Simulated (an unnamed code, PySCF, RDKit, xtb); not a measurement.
# SeO: from the formula to a structure

Only the formula SeO is given. Aim: find the structure of lowest free energy at 298.15 K, then its properties.

Plan: many cheap relaxations first (GFN2-xTB), then density-functional screening, relaxation at B3LYP-D3(BJ)/def2-SVP, vibrations and a final energy. The numbers are computed, not measured.

4 further runs of the same task are left out: 4 set aside as unsound or not needed.

## 1. Possible bonding patterns

A program enumerates the bonding patterns with one Lewis structure each (two rings at most, one unusual centre or charged pair), with their diastereomers. O–O, O–halogen and N–halogen bonds and N–N–N chains are not drawn. That gives 1 candidate.

```
label  SMILES     spin
 c752  O=[Se]  singlet
```

Candidates are built by distance geometry, with a force field where one applies, in up to four conformers (letters a to d). 2 starts with atoms placed at random are added, to find patterns that the rules miss.

## 2. Cheap relaxation of all starts

All 3 starts are relaxed the same way. One of them, c995 (atoms placed at random), in full:

File start.xyz:

```xyz
2
c995
O     -1.244700     0.266900    -0.784700
Se     0.450760    -0.827840     0.729870
```

On the command line:

```bash
$ xtb start.xyz --gfn 2 --opt
```

What it wrote, cut to the lines that bear on the results:

```text
* xtb version 6.7.1
[...]
          :  # basis functions                  14          :
[...]
          :  # electrons                        12          :
[...]
          :  Hamiltonian                  GFN2-xTB          :
[...]
          :  net charge                          0          :
          :  unpaired electrons                  0          :
[...]
   *** convergence criteria satisfied after 18 iterations ***
[...]
   *** GEOMETRY OPTIMIZATION CONVERGED AFTER 8 ITERATIONS ***
[...]
   *** convergence criteria satisfied after 3 iterations ***
[...]
         ::                     SUMMARY                     ::
         :::::::::::::::::::::::::::::::::::::::::::::::::::::
         :: total energy              -7.173788713497 Eh    ::
         :: gradient norm              0.000122316060 Eh/a0 ::
         :: HOMO-LUMO gap              0.000000005441 eV    ::
         ::.................................................::
         :: SCC energy                -7.183296889582 Eh    ::
         :: -> isotropic ES            0.019343007059 Eh    ::
         :: -> anisotropic ES          0.002287962153 Eh    ::
         :: -> anisotropic XC         -0.000002148857 Eh    ::
         :: -> dispersion             -0.000523534919 Eh    ::
         :: repulsion energy           0.009508176085 Eh    ::
         :: add. restraining           0.000000000000 Eh    ::
         :: total charge               0.000000000000 e     ::
         :::::::::::::::::::::::::::::::::::::::::::::::::::::
[...]
         6        1.0000           -0.3803410             -10.3496 (HOMO)
         7        1.0000           -0.3803410             -10.3496 (LUMO)
[...]
     #   Z          covCN         q      C6AA      α(0)
     1   8          0.855    -0.303    19.836     5.971
     2  34          0.855     0.303   217.074    25.822
[...]
     #   Z sym  total        # sym  WBO       # sym  WBO       # sym  WBO
 ---------------------------------------------------------------------------
     1   8      1.827 --     2      1.827
     2  34      1.827 --     1      1.827
 ---------------------------------------------------------------------------
[...]
molecular dipole:
                 x           y           z       tot (Debye)
 q only:        0.617      -0.398       0.551
   full:        0.662      -0.427       0.591       2.503
molecular quadrupole (traceless):
[...]
          | TOTAL ENERGY               -7.173788713497 Eh   |
          | GRADIENT NORM               0.000122316060 Eh/α |
          | HOMO-LUMO GAP               0.000000005441 eV   |
           -------------------------------------------------
[...]
```

## 3. Distinct minima at GFN2-xTB

3 of the 3 relaxations converged; 2 ended on a minimum already found. 1 distinct structure remains:

```
label             start  SMILES after     spin  energy (kcal/mol)
 c995  random and drawn        O=[Se]  singlet                0.0
```

## 4. Screening with a density functional

A choice of the minima (the low ones first, few conformers of a pattern, up to a cap) and the lowest that fell apart get a single point at r2SCAN-D4/def2-SVP on the tight-binding geometry, and one at HF/STO-3G for comparison. The lowest singlets are also tried as triplets at the same geometry (label ending in t). The first, c995:

File input.yaml:

```yaml
crystal:
  periodic: [false, false, false]
  atoms:
    - symbol: O
      position_ang: [-0.935827, 0.067464, -0.508781]
    - symbol: Se
      position_ang: [0.141887, -0.628404, 0.453951]
basis:
  gaussian:
    orbitals: def2-SVP
hamiltonian:
  xc: r2scan
  dispersion: d4
scf:
  lower_state_search: off
```

On the command line:

```bash
$ dft run input.yaml --threads 1 --pin off --max-ram 2610MiB --events-out events.jsonl --progress --plain --runs-dir runs
```

What it wrote, cut to the lines that bear on the results:

```text
Warning: RAYON_NUM_THREADS=1 ignored (pool sized by the plan → 1); use --threads N
Functional definition: r2SCAN
  name "r2SCAN"
[...]
489 factors; their error is unknown
[...]
mean field -67382.73324912 eV, -2476.2697732483 hartree, gradient 1.6e-6 eV, S^2 0.000000; 0 other end points of the search recorded, 0 dependent functions left out
reference -67382.73325355 eV, -2476.2697734110 hartree; 21, 21 occupied and 25, 25 virtual orbitals, 489 factors
Total energy: -67382.73750157 eV, -2476.2699295228 hartree
Checks for a lower state left out: stability, starts, cluster_reference, orbital_swaps, neighbouring_geometries, increment
```

Run time: 0.95 s. Hardware: 1 thread of Arm Neoverse V2, shared host.

Relative energies in kcal/mol, each column from its lowest structure that stays in one piece:

```
label  SMILES     spin  GFN2-xTB  HF/STO-3G  r2SCAN-D4/def2-SVP
c995t  O=[Se]  triplet         –          –                 0.0
 c995  O=[Se]  singlet       0.0        0.0                31.9
```

## 5. Relaxing the best candidates

2 candidates are relaxed at B3LYP-D3(BJ)/def2-SVP (chosen among the lowest in one piece, with other spins of them). The first, c995t:

File input.yaml:

```yaml
crystal:
  periodic: [false, false, false]
  atoms:
    - {symbol: O, position_ang: [-0.935827, 0.067464, -0.508781]}
    - {symbol: Se, position_ang: [0.141887, -0.628404, 0.453951]}
basis:
  gaussian:
    orbitals: def2-SVP
hamiltonian:
  xc: {name: B3LYP}
  dispersion: d3bj
magnetization:
  spin_polarized: true
  initial_magnetization: 2
relax:
  f_tol: 0.003
```

On the command line:

```bash
$ dft run input.yaml --threads 1 --pin off --max-ram 2610MiB --events-out events.jsonl --progress --plain --runs-dir runs
```

What it wrote, cut to the lines that bear on the results:

```text
Warning: RAYON_NUM_THREADS=1 ignored (pool sized by the plan → 1); use --threads N
[...]
Functional definition: B3LYP
  name "B3LYP"
[...]
464 factors; integrals over basis functions are off by at most 3.9e-4 eV
[...]
mean field -67386.08522213 eV, -2476.3929559843 hartree, gradient 2.1e-5 eV, S^2 2.005942; 0 other end points of the search recorded, 0 dependent functions left out
[...]
reference -67386.08535840 eV, -2476.3929609919 hartree; 22, 20 occupied and 24, 26 virtual orbitals, 464 factors
relax step   1: F+E_penalty+E_count = -67386.11847657 eV  Δ(F+E_penalty+E_count) = +0.000e0 eV  max|allowed force component| = 1.700e0 eV/Å  Δτ_max = 0.0000 Å  (28 SCF iters, accepted)
[...]
relax step   4: F+E_penalty+E_count = -67386.18189509 eV  Δ(F+E_penalty+E_count) = -8.755e-5 eV  max|allowed force component| = 1.058e-2 eV/Å  Δτ_max = 0.0012 Å  (26 SCF iters, accepted)
[...]
relax step   5: F+E_penalty+E_count = -67386.18189808 eV  Δ(F+E_penalty+E_count) = -2.996e-6 eV  max|allowed force component| = 1.524e-5 eV/Å  Δτ_max = 0.0002 Å  (22 SCF iters, accepted)
464 factors; integrals over basis functions are off by at most 4.1e-4 eV
mean field -67386.14867111 eV, -2476.3952876911 hartree, gradient 1.7e-5 eV, S^2 2.006229; 1 other end points of the search recorded, 0 dependent functions left out
[...]
reference -67386.14880695 eV, -2476.3952926832 hartree; 22, 20 occupied and 24, 26 virtual orbitals, 464 factors
Total energy: -67386.18203392 eV, -2476.3965137520 hartree
Atom 0 at    -0.953524     0.078891    -0.524590 Å, force     0.000015    -0.000010     0.000014 eV/Å
Atom 1 at     0.159584    -0.639831     0.469760 Å, force    -0.000015     0.000010    -0.000014 eV/Å
Dipole moment:     0.295657    -0.190903     0.264113 e Å
```

It took 6.3 s on 1 thread of Arm Neoverse V2, shared host.

Energy change by step (eV): 0.0000, -0.0521, -0.0633, -0.0634, -0.0634.

After the run. Bond lengths: O1–Se2 1.657 Å.

## 6. Ranking at B3LYP-D3(BJ)/def2-SVP

```
label     spin  r2SCAN-D4/def2-SVP (kcal/mol)  B3LYP-D3(BJ)/def2-SVP, relaxed (kcal/mol)   time
c995t  triplet                            0.0                                        0.0  6.3 s
 c995  singlet                           31.9                                       27.4  2.5 s
```

c995t: Bond lengths: O1–Se2 1.657 Å.

c995: Bond lengths: O1–Se2 1.657 Å.

## 7. Vibrations and thermal terms

The lowest few in one piece go on as finalists. Harmonic vibrations at B3LYP-D3(BJ)/def2-SVP test each finalist and give the zero-point energy and the thermal terms. The first, c995t:

File input.yaml:

```yaml
basis:
  gaussian:
    orbitals: def2-SVP
crystal:
  periodic: [false, false, false]
  atoms:
    - {symbol: O, position_ang: [0.000000, 0.000000, -0.828297]}
    - {symbol: Se, position_ang: [0.000000, 0.000000, 0.828297]}
magnetization:
  spin_polarized: true
  initial_magnetization: 2
hamiltonian:
  xc: {name: B3LYP}
  dispersion: d3bj
scf:
  lower_state_search: off
phonons: {}
```

On the command line:

```bash
$ dft run input.yaml --threads 1 --pin off --max-ram 2610MiB --events-out events.jsonl --progress --plain --runs-dir runs
```

What it wrote, cut to the lines that bear on the results:

```text
Warning: RAYON_NUM_THREADS=1 ignored (pool sized by the plan → 1); use --threads N
[... 2 set-up lines as earlier in the session ...]
[...]
464 factors; integrals over basis functions are off by at most 4.1e-4 eV
[...]
mean field -67386.14867111 eV, -2476.3952876912 hartree, gradient 1.3e-6 eV, S^2 2.006229; 0 other end points of the search recorded, 0 dependent functions left out
[...]
reference -67386.14880695 eV, -2476.3952926833 hartree; 22, 20 occupied and 24, 26 virtual orbitals, 464 factors
[...]
464 factors; integrals over basis functions are off by at most 4.1e-4 eV
mean field -67386.14867111 eV, -2476.3952876912 hartree, gradient 1.3e-6 eV, S^2 2.006229; 0 other end points of the search recorded, 0 dependent functions left out
[...]
reference -67386.14880695 eV, -2476.3952926833 hartree; 22, 20 occupied and 24, 26 virtual orbitals, 464 factors
[...]
reference -67386.14867965 eV, -2476.3952880049 hartree; 22, 20 occupied and 24, 26 virtual orbitals, 464 factors
[...]
464 factors; integrals over basis functions are off by at most 4.1e-4 eV
mean field -67386.14853999 eV, -2476.3952828727 hartree, gradient 6.0e-7 eV, S^2 2.006216; 0 other end points of the search recorded, 0 dependent functions left out
[...]
reference -67386.14867587 eV, -2476.3952878660 hartree; 22, 20 occupied and 24, 26 virtual orbitals, 464 factors
Total energy: -67386.18203393 eV, -2476.3965137521 hartree
Atom 0 at     0.000000     0.000000    -0.828297 Å, force     0.000000     0.000000     0.000045 eV/Å
Atom 1 at     0.000000     0.000000     0.828297 Å, force    -0.000000    -0.000000    -0.000045 eV/Å
Dipole moment:    -0.000000     0.000000     0.440015 e Å
Vibrations: 919.37 cm⁻¹, zero-point energy 0.056994 eV
Checks for a lower state left out: stability, starts, cluster_reference, orbital_swaps, neighbouring_geometries, increment
```

Wall time 8.4 s (1 thread of Arm Neoverse V2, shared host).

## 8. Zero-point energy and free-energy terms

At 298.15 K and 1 atm, ideal gas, rigid rotor and harmonic oscillator:

```
label  SMILES     spin  point group  lowest mode (cm⁻¹)  zero-point (kcal/mol)  G − E (kcal/mol)
c995t  O=[Se]  triplet          C∞v                 919                    1.3             -13.3
 c995  O=[Se]  singlet          C∞v                 920                    1.3             -12.6
```

## 9. Last filter: a higher level

Each finalist gets a single point at CCSD(T)/def2-QZVPP.

c995t, CCSD(T)/def2-QZVPP:

File input.yaml:

```yaml
crystal:
  periodic: [false, false, false]
  atoms:
    - {symbol: O, position_ang: [0.000000, 0.000000, -0.828297]}
    - {symbol: Se, position_ang: [0.000000, 0.000000, 0.828297]}
basis:
  gaussian: {orbitals: def2-QZVPP.json}
magnetization: {spin_polarized: true, initial_magnetization: 2}
correlation: {method: ccsd_t, frozen_orbitals: {O: 1, Se: 9}}
scf: {omitted_lower_state_checks: [cluster_reference]}
```

The basis set def2-QZVPP is read from a file made from the Basis Set Exchange's data (not shown).

On the command line:

```bash
$ dft run input.yaml --threads 1 --pin off --max-ram 2610MiB --events-out events.jsonl --progress --plain --runs-dir runs
```

What it wrote, cut to the lines that bear on the results:

```text
Warning: RAYON_NUM_THREADS=1 ignored (pool sized by the plan → 1); use --threads N
Functional definition: HF
  name "HF"
[...]
960 factors; integrals over basis functions are off by at most 9.4e-4 eV
[...]
mean field -67341.13239296 eV, -2474.7409699822 hartree, gradient 5.3e-6 eV, S^2 2.061391; 6 other end points of the search recorded, 0 dependent functions left out
10 core orbitals not correlated: weight in the atoms' cores, before any rotation towards them, 1.000 or more for the frozen orbitals, at most 0.000 for the correlated occupied ones
reference -67341.13239296 eV, -2474.7409699822 hartree; 12, 10 occupied and 124, 126 virtual orbitals, 960 factors
second order -21.53655879 eV of doubles, -0.00000000 eV of singles
cycle   1  -20.37265650 eV  change     1.2e0 eV  update   1.3e-1
[...]
cycle  12  -21.13250552 eV  change    3.7e-6 eV  update   1.8e-5
perturbative correction -0.74438756 eV, -0.0273557384 hartree
Total energy: -67363.00928603 eV, -2475.5449309741 hartree
Checks for a lower state left out: cluster_reference
```

Run time: 38 s. Hardware: 1 thread of Arm Neoverse V2, shared host; peak memory 1.2 GiB.

## 10. c995 at CCSD(T)/def2-QZVPP

File input.yaml:

```yaml
crystal:
  periodic: [false, false, false]
  atoms:
    - {symbol: O, position_ang: [0.000000, 0.000000, -0.828335]}
    - {symbol: Se, position_ang: [0.000000, 0.000000, 0.828335]}
basis:
  gaussian:
    orbitals: def2-QZVPP.json
correlation:
  method: ccsd_t
  frozen_orbitals: {O: 1, Se: 9}
```

The basis set def2-QZVPP is read from a file made from the Basis Set Exchange's data (not shown).

On the command line:

```bash
$ dft run input.yaml --threads 1 --pin off --max-ram 2610MiB --events-out events.jsonl --progress --plain --runs-dir runs
```

What it wrote, cut to the lines that bear on the results:

```text
Warning: RAYON_NUM_THREADS=1 ignored (pool sized by the plan → 1); use --threads N
[... 2 set-up lines as earlier in the session ...]
[...]
960 factors; integrals over basis functions are off by at most 9.4e-4 eV
[...]
mean field -67339.38360724 eV, -2474.6767032926 hartree, gradient 2.2e-6 eV, S^2 0.000000; 3 other end points of the search recorded, 0 dependent functions left out; unrestricted orbitals would lower it
[...]
unrestricted determinant -67340.80533682 eV, -2474.7289508909 hartree, S^2 1.0412
10 core orbitals not correlated: weight in the atoms' cores, before any rotation towards them, 1.000 or more for the frozen orbitals, at most 0.000 for the correlated occupied ones
reference -67339.38360724 eV, -2474.6767032926 hartree; 11, 11 occupied and 125, 125 virtual orbitals, 960 factors
second order -22.74564231 eV of doubles, -0.00000000 eV of singles
cycle   1  -21.09100581 eV  change     1.7e0 eV  update   1.4e-1
[...]
cycle  12  -21.88504608 eV  change   -1.8e-5 eV  update   1.3e-5
perturbative correction -0.86552255 eV, -0.0318073669 hartree
Total energy: -67362.13417587 eV, -2475.5127712687 hartree
```

It took 16 s on 1 thread of Arm Neoverse V2, shared host; peak memory 0.6 GiB.

For c995 the log finds that unrestricted Hartree-Fock orbitals lie lower, a sign to watch the closed-shell reference there.

## 11. Putting it together

Energies in kcal/mol from c995t; G adds the thermal terms to the CCSD(T)/def2-QZVPP energy. The columns left of the relaxed level are at the tight-binding geometries.

```
label  SMILES     spin  r2SCAN-D4/def2-SVP  B3LYP-D3(BJ)/def2-SVP  HF/def2-QZVPP  MP2/def2-QZVPP  CCSD(T)/def2-QZVPP     G  share at equilibrium     T1
c995t  O=[Se]  triplet                 0.0                    0.0            0.0             0.0                 0.0   0.0               100.0 %  0.036
 c995  O=[Se]  singlet                31.9                   27.4           40.3            12.4                20.2  20.8               < 0.1 %  0.017
```

Lowest found: c995t, `O=[Se]`, a triplet of point group C∞v. Bond lengths: O1–Se2 1.657 Å.

```xyz
2

O     0.0000    0.0000   -0.8283
Se    0.0000    0.0000    0.8283
```

## 12. Density, orbitals and dipole (PBE0/def2-TZVPD)

File input.yaml:

```yaml
crystal:
  periodic: [false, false, false]
  atoms:
    - {symbol: O, position_ang: [0.000000, 0.000000, -0.828297]}
    - {symbol: Se, position_ang: [0.000000, 0.000000, 0.828297]}
basis:
  gaussian:
    orbitals: def2-TZVPD
magnetization:
  spin_polarized: true
  initial_magnetization: 2
hamiltonian:
  xc: {name: PBE0}
output: {forces: true, orbitals: {seedname: orbitals}}
```

On the command line:

```bash
$ dft run input.yaml --threads 1 --pin off --max-ram 2610MiB --events-out events.jsonl --progress --plain --runs-dir runs
```

What it wrote, cut to the lines that bear on the results:

```text
Warning: RAYON_NUM_THREADS=1 ignored (pool sized by the plan → 1); use --threads N
Functional definition: PBE0
  name "PBE0"
[...]
637 factors; their error is unknown
[...]
mean field -67386.07759999 eV, -2476.3926758757 hartree, gradient 2.4e-5 eV, S^2 2.011643; 0 other end points of the search recorded, 0 dependent functions left out
[...]
reference -67386.07763695 eV, -2476.3926772342 hartree; 22, 20 occupied and 75, 77 virtual orbitals, 637 factors
Total energy: -67386.07763695 eV, -2476.3926772342 hartree
Atom 0 at     0.000000     0.000000    -0.828297 Å, force    -0.000000     0.000000     1.050424 eV/Å
Atom 1 at     0.000000     0.000000     0.828297 Å, force     0.000000     0.000000    -1.050424 eV/Å
Dipole moment:     0.000000    -0.000000     0.446229 e Å
```

Wall time 2.6 s (1 thread of Arm Neoverse V2, shared host).

## 13. Frequencies after a tight-binding relaxation (GFN2-xTB)

File start.xyz:

```xyz
2
c995t
O      0.000000     0.000000    -0.828297
Se     0.000000     0.000000     0.828297
```

On the command line:

```bash
$ xtb start.xyz --gfn 2 --ohess tight --uhf 2
```

What it wrote, cut to the lines that bear on the results:

```text
* xtb version 6.7.1
[...]
          :  # basis functions                  14          :
[...]
          :  # electrons                        12          :
[...]
          :  Hamiltonian                  GFN2-xTB          :
[...]
          :  net charge                          0          :
          :  unpaired electrons                  2          :
[...]
   *** convergence criteria satisfied after 11 iterations ***
[...]
   *** GEOMETRY OPTIMIZATION CONVERGED AFTER 5 ITERATIONS ***
[...]
   *** convergence criteria satisfied after 3 iterations ***
[...]
         ::                     SUMMARY                     ::
         :::::::::::::::::::::::::::::::::::::::::::::::::::::
         :: total energy              -7.171154632003 Eh    ::
         :: gradient norm              0.000145804126 Eh/a0 ::
         :: HOMO-LUMO gap              6.160393438608 eV    ::
         ::.................................................::
         :: SCC energy                -7.180664730233 Eh    ::
         :: -> isotropic ES            0.019342603779 Eh    ::
         :: -> anisotropic ES          0.002287849670 Eh    ::
         :: -> anisotropic XC         -0.000002366600 Eh    ::
         :: -> dispersion             -0.000523534344 Eh    ::
         :: repulsion energy           0.009510098230 Eh    ::
         :: add. restraining           0.000000000000 Eh    ::
         :: total charge               0.000000000000 e     ::
         :::::::::::::::::::::::::::::::::::::::::::::::::::::
[...]
         7        1.0000           -0.3803380             -10.3495 (HOMO)
         8                         -0.1539477              -4.1891 (LUMO)
[...]
     #   Z          covCN         q      C6AA      α(0)
     1   8          0.855    -0.303    19.836     5.971
     2  34          0.855     0.303   217.075    25.822
[...]
molecular dipole:
                 x           y           z       tot (Debye)
 q only:        0.000       0.000       0.918
   full:        0.000       0.000       0.985       2.503
Molecule has the following symmetry elements: (Cinf) (sigma)
[...]
          | TOTAL ENERGY               -7.171154632003 Eh   |
          | TOTAL ENTHALPY             -7.165815883867 Eh   |
          | TOTAL FREE ENERGY          -7.191338751886 Eh   |
          | GRADIENT NORM               0.000145796037 Eh/α |
[...]
```

(Part 1 of 2 ends here.)
